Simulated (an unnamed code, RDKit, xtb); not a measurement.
# Isomers of C5H5ClFN, a sample narrowed down, part 2 of 2

A sample of isomers of C5H5ClFN is drawn. Aim: find which of them has the lowest free energy at 298.15 K, then its properties. The sample is small against all isomers, and the most stable one of this formula need not be in it.

The steps go on from the part before.

### Step 6. After refinement

```tsv
label	spin	r2SCAN-D4/def2-SVP (kcal/mol)	r2SCAN-D4/def2-SVP, relaxed (kcal/mol)	time
c061a	singlet	0.0	0.0	73 s
c517a	singlet	0.2	1.3	13 s
c538a	singlet	6.8	7.8	15 s
```

c061a: Bond lengths: C1–C2 1.478 Å, C3–C4 1.385 Å, C2–C5 1.390 Å, C4–C5 1.420 Å, C5–Cl6 1.726 Å, C1–F7 1.395 Å, C2–N8 1.376 Å, C3–N8 1.368 Å, C1–H9 1.106 Å, C1–H10 1.102 Å, N8–H11 1.013 Å, C3–H12 1.088 Å, C4–H13 1.088 Å. Some angles: C1–C2–C5 131.5°, C1–C2–N8 122.5°, C5–C2–N8 106.0°, C2–C1–F7 110.8°, C3–C4–C5 106.1°, C4–C3–N8 108.3°, C2–C5–C4 108.9°, C2–C5–Cl6 125.0°, C4–C5–Cl6 126.0°, C2–N8–C3 110.6°.

c517a: Bond lengths: C1–C2 1.491 Å, C2–C3 1.383 Å, C2–C5 1.433 Å, C4–C5 1.378 Å, C5–Cl6 1.721 Å, C4–F7 1.322 Å, C3–N8 1.384 Å, C4–N8 1.362 Å, C1–H9 1.103 Å, C1–H10 1.099 Å, C1–H11 1.103 Å, C3–H12 1.088 Å, N8–H13 1.012 Å. Some angles: C1–C2–C3 128.2°, C1–C2–C5 125.5°, C3–C2–C5 106.3°, C2–C3–N8 108.6°, C2–C5–C4 107.3°, C2–C5–Cl6 126.6°, C4–C5–Cl6 126.1°, C5–C4–F7 130.8°, C5–C4–N8 108.9°, F7–C4–N8 120.3°.

c538a: Bond lengths: C2–C3 1.386 Å, C3–C4 1.414 Å, C4–C5 1.385 Å, C5–Cl6 1.711 Å, C4–F7 1.330 Å, C1–N8 1.445 Å, C2–N8 1.373 Å, C5–N8 1.378 Å, C1–H9 1.101 Å, C1–H10 1.097 Å, C1–H11 1.101 Å, C2–H12 1.089 Å, C3–H13 1.088 Å. Some angles: C2–C3–C4 106.2°, C3–C2–N8 109.2°, C3–C4–C5 108.3°, C3–C4–F7 126.6°, C5–C4–F7 125.1°, C4–C5–Cl6 130.0°, C4–C5–N8 107.8°, Cl6–C5–N8 122.2°, C1–N8–C2 126.4°, C1–N8–C5 125.0°.

### Step 7. Harmonic analysis of the finalists

The lowest few in one piece go on as finalists. In this search the thermal terms come from GFN2-xTB at its own nearest minimum. The first, c061a:

start.xyz

```xyz
13
c061a
C     -1.267838     0.734907     1.614518
C     -0.525648     1.624202     0.696101
C      0.752028     2.178735    -1.078702
C      0.487467     3.356583    -0.400004
C     -0.309031     2.996927     0.718893
Cl    -0.931165     4.078490     1.911651
F     -0.440453    -0.276537     2.102547
N      0.128046     1.155251    -0.420194
H     -2.117314     0.234543     1.113069
H     -1.654415     1.331483     2.456175
H      0.215540     0.171704    -0.647173
H      1.340368     1.998112    -1.976393
H      0.821420     4.356958    -0.665785
```

Started as:

```
$ xtb start.xyz --gfn 2 --ohess tight
```

Standard output (excerpt; [...] marks lines left out):

```text
* xtb version 6.7.1
[...]
          :  # basis functions                  43          :
[...]
          :  # electrons                        44          :
[...]
          :  Hamiltonian                  GFN2-xTB          :
[...]
          :  net charge                          0          :
          :  unpaired electrons                  0          :
[...]
   *** convergence criteria satisfied after 14 iterations ***
[...]
   *** GEOMETRY OPTIMIZATION CONVERGED AFTER 16 ITERATIONS ***
[...]
   *** convergence criteria satisfied after 3 iterations ***
[...]
         ::                     SUMMARY                     ::
         :::::::::::::::::::::::::::::::::::::::::::::::::::::
         :: total energy             -25.459937069382 Eh    ::
         :: gradient norm              0.000286332023 Eh/a0 ::
         :: HOMO-LUMO gap              4.659982345141 eV    ::
         ::.................................................::
         :: SCC energy               -25.731390635176 Eh    ::
         :: -> isotropic ES            0.021217603856 Eh    ::
         :: -> anisotropic ES          0.000229226393 Eh    ::
         :: -> anisotropic XC          0.003151721250 Eh    ::
         :: -> dispersion             -0.010211428392 Eh    ::
         :: repulsion energy           0.271453565793 Eh    ::
         :: add. restraining           0.000000000000 Eh    ::
         :: total charge               0.000000000000 e     ::
         :::::::::::::::::::::::::::::::::::::::::::::::::::::
[...]
        22        2.0000           -0.3842976             -10.4573 (HOMO)
        23                         -0.2130464              -5.7973 (LUMO)
[...]
molecular dipole:
                 x           y           z       tot (Debye)
 q only:        0.065      -0.473      -0.982
   full:       -0.052      -0.486      -0.934       2.680
molecular quadrupole (traceless):
[...]
          | TOTAL ENERGY              -25.459937069472 Eh   |
          | TOTAL ENTHALPY            -25.360567461844 Eh   |
          | TOTAL FREE ENERGY         -25.401789543266 Eh   |
          | GRADIENT NORM               0.000285958524 Eh/α |
[...]
```

### Step 8. Zero-point energy and free-energy terms

As xtb prints them, at 298.15 K, with its own treatment of low modes:

```tsv
label	SMILES	spin	lowest mode (cm⁻¹)	zero-point (kcal/mol)	G − E (kcal/mol)
c061a	FCc1[nH]ccc1Cl	singlet	35	57.1	36.5
c517a	Cc1c[nH]c(F)c1Cl	singlet	71	56.8	36.1
c538a	Cn1ccc(F)c1Cl	singlet	62	56.8	36.1
```

### Step 9. The final energy

Single points at CCSD(T)/def2-SVP + MP2/def2-TZVPP - MP2/def2-SVP on the refined geometries decide the order.

c061a, CCSD(T)/def2-SVP:

input.yaml

```yaml
crystal:
  periodic: [false, false, false]
  atoms:
    - symbol: C
      position_ang: [-1.267838, 0.734907, 1.614518]
    - symbol: C
      position_ang: [-0.525648, 1.624202, 0.696101]
    - symbol: C
      position_ang: [0.752028, 2.178735, -1.078702]
    - symbol: C
      position_ang: [0.487467, 3.356583, -0.400004]
    - symbol: C
      position_ang: [-0.309031, 2.996927, 0.718893]
    - symbol: Cl
      position_ang: [-0.931165, 4.078490, 1.911651]
    - symbol: F
      position_ang: [-0.440453, -0.276537, 2.102547]
    - symbol: "N"
      position_ang: [0.128046, 1.155251, -0.420194]
    - symbol: H
      position_ang: [-2.117314, 0.234543, 1.113069]
    - symbol: H
      position_ang: [-1.654415, 1.331483, 2.456175]
    - symbol: H
      position_ang: [0.215540, 0.171704, -0.647173]
    - symbol: H
      position_ang: [1.340368, 1.998112, -1.976393]
    - symbol: H
      position_ang: [0.821420, 4.356958, -0.665785]
basis:
  gaussian:
    orbitals: def2-SVP
correlation:
  method: ccsd_t
  frozen_orbitals: {C: 1, "N": 1, Cl: 5, H: 0, F: 1}
```

Started as:

```
$ dft run input.yaml --threads 4 --pin off --max-ram 7830MiB --events-out events.jsonl --progress --plain --runs-dir runs
```

Standard output (excerpt; [...] marks lines left out):

```text
Warning: RAYON_NUM_THREADS=4 ignored (pool sized by the plan → 4); use --threads N
Functional definition: HF
  name "HF"
[...]
1422 factors; integrals over basis functions are off by at most 1.2e-3 eV
[...]
mean field -21910.70795806 eV, -805.2036658474 hartree, gradient 2.5e-6 eV, S^2 0.000000; 0 other end points of the search recorded, 0 dependent functions left out
12 core orbitals not correlated: weight in the atoms' cores, before any rotation towards them, 1.000 or more for the frozen orbitals, at most 0.000 for the correlated occupied ones
reference -21910.70795806 eV, -805.2036658474 hartree; 22, 22 occupied and 107, 107 virtual orbitals, 1422 factors
second order -31.09932293 eV of doubles, -0.00000000 eV of singles
cycle   1  -31.35803583 eV  change   -2.6e-1 eV  update   1.3e-1
[...]
cycle   9  -32.30834840 eV  change   -4.1e-5 eV  update   4.3e-5
perturbative correction -1.14127479 eV, -0.0419410751 hartree
Total energy: -21944.15758125 eV, -806.4329168268 hartree
```

Wall time 35 s (4 threads of Arm Neoverse V1, shared host); peak memory 1.2 GiB.

### Step 10. c061a at MP2/def2-TZVPP

input.yaml

```yaml
crystal:
  periodic: [false, false, false]
  atoms:
    - {symbol: C, position_ang: [-1.267838, 0.734907, 1.614518]}
    - {symbol: C, position_ang: [-0.525648, 1.624202, 0.696101]}
    - {symbol: C, position_ang: [0.752028, 2.178735, -1.078702]}
    - {symbol: C, position_ang: [0.487467, 3.356583, -0.400004]}
    - {symbol: C, position_ang: [-0.309031, 2.996927, 0.718893]}
    - {symbol: Cl, position_ang: [-0.931165, 4.078490, 1.911651]}
    - {symbol: F, position_ang: [-0.440453, -0.276537, 2.102547]}
    - {symbol: "N", position_ang: [0.128046, 1.155251, -0.420194]}
    - {symbol: H, position_ang: [-2.117314, 0.234543, 1.113069]}
    - {symbol: H, position_ang: [-1.654415, 1.331483, 2.456175]}
    - {symbol: H, position_ang: [0.215540, 0.171704, -0.647173]}
    - {symbol: H, position_ang: [1.340368, 1.998112, -1.976393]}
    - {symbol: H, position_ang: [0.821420, 4.356958, -0.665785]}
basis:
  gaussian:
    orbitals: def2-TZVPP
correlation:
  method: mp2
  frozen_orbitals: {C: 1, "N": 1, Cl: 5, H: 0, F: 1}
```

Started as:

```
$ dft run input.yaml --threads 4 --pin off --max-ram 7830MiB --events-out events.jsonl --progress --plain --runs-dir runs
```

Standard output:

```text
Warning: RAYON_NUM_THREADS=4 ignored (pool sized by the plan → 4); use --threads N
[... 2 set-up lines as earlier in the session ...]
  exchange = exact_x
  correlation = 0
2020 factors; integrals over basis functions are off by at most 1.0e-3 eV
mean field evaluation 1: about -21921.1616 eV, gradient 4.0e1 eV
mean field evaluation 2: about -21921.6329 eV, gradient 4.0e1 eV
mean field evaluation 4: about -21925.7616 eV, gradient 5.3e0 eV
mean field evaluation 8: about -21925.8458 eV, gradient 4.2e-1 eV
mean field evaluation 16: about -21925.8469 eV, gradient 2.2e-6 eV
mean field -21925.84687185 eV, -805.7600106676 hartree, gradient 2.2e-6 eV, S^2 0.000000; 0 other end points of the search recorded, 0 dependent functions left out
12 core orbitals not correlated: weight in the atoms' cores, before any rotation towards them, 1.000 or more for the frozen orbitals, at most 0.000 for the correlated occupied ones
reference -21925.84687185 eV, -805.7600106676 hartree; 22, 22 occupied and 295, 295 virtual orbitals, 2020 factors
second order -39.25092806 eV of doubles, -0.00000000 eV of singles
Total energy: -21965.09779990 eV, -807.2024556684 hartree
```

Run time: 11 s. Hardware: 4 threads of Arm Neoverse V1, shared host; peak memory 1.2 GiB.

### Step 11. c517a at CCSD(T)/def2-SVP

input.yaml

```yaml
crystal:
  periodic: [false, false, false]
  atoms:
    - {symbol: C, position_ang: [0.090324, 3.021033, -0.499491]}
    - {symbol: C, position_ang: [0.309008, 1.565445, -0.740259]}
    - {symbol: C, position_ang: [-0.372252, 0.731001, -1.608225]}
    - {symbol: C, position_ang: [1.169140, -0.524755, -0.591871]}
    - {symbol: C, position_ang: [1.296120, 0.753159, -0.091868]}
    - {symbol: Cl, position_ang: [2.432734, 1.270656, 1.092473]}
    - {symbol: F, position_ang: [1.840688, -1.630434, -0.317366]}
    - {symbol: N, position_ang: [0.162080, -0.541399, -1.508201]}
    - {symbol: H, position_ang: [0.998113, 3.604744, -0.725291]}
    - {symbol: H, position_ang: [-0.728482, 3.406241, -1.123929]}
    - {symbol: H, position_ang: [-0.160486, 3.218762, 0.555868]}
    - {symbol: H, position_ang: [-1.194441, 0.942957, -2.288445]}
    - {symbol: H, position_ang: [-0.131692, -1.363032, -2.021291]}
basis:
  gaussian: {orbitals: def2-SVP}
correlation: {method: ccsd_t, frozen_orbitals: {C: 1, "N": 1, Cl: 5, H: 0, F: 1}}
```

Started as:

```
$ dft run input.yaml --threads 4 --pin off --max-ram 7830MiB --events-out events.jsonl --progress --plain --runs-dir runs
```

Standard output (excerpt; [...] marks lines left out):

```text
Warning: RAYON_NUM_THREADS=4 ignored (pool sized by the plan → 4); use --threads N
[... 2 set-up lines as earlier in the session ...]
[...]
1423 factors; integrals over basis functions are off by at most 1.2e-3 eV
[...]
mean field -21910.58057189 eV, -805.1989844920 hartree, gradient 1.9e-6 eV, S^2 0.000000; 0 other end points of the search recorded, 0 dependent functions left out
12 core orbitals not correlated: weight in the atoms' cores, before any rotation towards them, 1.000 or more for the frozen orbitals, at most 0.000 for the correlated occupied ones
reference -21910.58057189 eV, -805.1989844920 hartree; 22, 22 occupied and 107, 107 virtual orbitals, 1423 factors
second order -31.12233170 eV of doubles, -0.00000000 eV of singles
cycle   1  -31.40339405 eV  change   -2.8e-1 eV  update   1.2e-1
[...]
cycle   9  -32.34168253 eV  change   -3.4e-5 eV  update   3.9e-5
perturbative correction -1.14244046 eV, -0.0419839126 hartree
Total energy: -21944.06469489 eV, -806.4295033158 hartree
```

Run time: 35 s. Hardware: 4 threads of Arm Neoverse V1, shared host; peak memory 1.2 GiB.

### Step 12. The ranking

Energies in kcal/mol from c061a; G adds the thermal terms to the CCSD(T)/def2-SVP + MP2/def2-TZVPP - MP2/def2-SVP energy. The columns left of the relaxed level are at the tight-binding geometries.

```tsv
label	SMILES	spin	GFN2-xTB	HF/STO-3G	r2SCAN-D4/def2-SVP	r2SCAN-D4/def2-SVP, relaxed	HF/def2-SVP	MP2/def2-SVP	CCSD(T)/def2-SVP + MP2/def2-TZVPP - MP2/def2-SVP	G	share at equilibrium	T1
c061a	FCc1[nH]ccc1Cl	singlet	0.0	0.0	0.0	0.0	0.0	0.0	0.0	0.0	99.8 %	0.011
c517a	Cc1c[nH]c(F)c1Cl	singlet	-0.3	-6.8	0.2	1.3	2.9	2.4	4.1	3.7	0.2 %	0.011
c538a	Cn1ccc(F)c1Cl	singlet	-1.0	-1.4	6.8	7.8	10.3	8.9	10.2	9.8	< 0.1 %	0.011
```

Lowest found: c061a, `FCc1[nH]ccc1Cl`, a singlet. Bond lengths: C1–C2 1.478 Å, C3–C4 1.385 Å, C2–C5 1.390 Å, C4–C5 1.420 Å, C5–Cl6 1.726 Å, C1–F7 1.395 Å, C2–N8 1.376 Å, C3–N8 1.368 Å, C1–H9 1.106 Å, C1–H10 1.102 Å, N8–H11 1.013 Å, C3–H12 1.088 Å, C4–H13 1.088 Å. Some angles: C1–C2–C5 131.5°, C1–C2–N8 122.5°, C5–C2–N8 106.0°, C2–C1–F7 110.8°, C3–C4–C5 106.1°, C4–C3–N8 108.3°, C2–C5–C4 108.9°, C2–C5–Cl6 125.0°, C4–C5–Cl6 126.0°, C2–N8–C3 110.6°.

```xyz
13

C    -1.2678    0.7349    1.6145
C    -0.5256    1.6242    0.6961
C     0.7520    2.1787   -1.0787
C     0.4875    3.3566   -0.4000
C    -0.3090    2.9969    0.7189
Cl   -0.9312    4.0785    1.9117
F    -0.4405   -0.2765    2.1025
N     0.1280    1.1553   -0.4202
H    -2.1173    0.2345    1.1131
H    -1.6544    1.3315    2.4562
H     0.2155    0.1717   -0.6472
H     1.3404    1.9981   -1.9764
H     0.8214    4.3570   -0.6658
```

### Step 13. Outcome

What follows sums up all 2 parts.

| quantity | value |
| --- | --- |
| lowest structure found | FCc1[nH]ccc1Cl, singlet |
| next finalist | Cc1c[nH]c(F)c1Cl, singlet, 3.7 kcal/mol higher in G |
| share at equilibrium, among the finalists | 99.8 % |
| funnel | 26 starts, 24 minima at GFN2-xTB, 7 screening runs, 3 relaxed, 3 ranked |

The lowest structure found is `FCc1[nH]ccc1Cl`. Among the finalists first place is clear (3.7 kcal/mol); structures outside the list aren't covered. r2SCAN-D4/def2-SVP, r2SCAN-D4/def2-SVP, relaxed, HF/def2-SVP and MP2/def2-SVP already put its bonding pattern lowest among the structures in one piece; GFN2-xTB favours the singlet Cn1ccc(F)c1Cl; HF/STO-3G favours the singlet Cc1c[nH]c(F)c1Cl. Lowest found is not proven lowest: the search is finite, and each finalist counts with one conformer. Only 14 drawn patterns were tried, so whole families of isomers are missing, and the result ranks this sample alone.
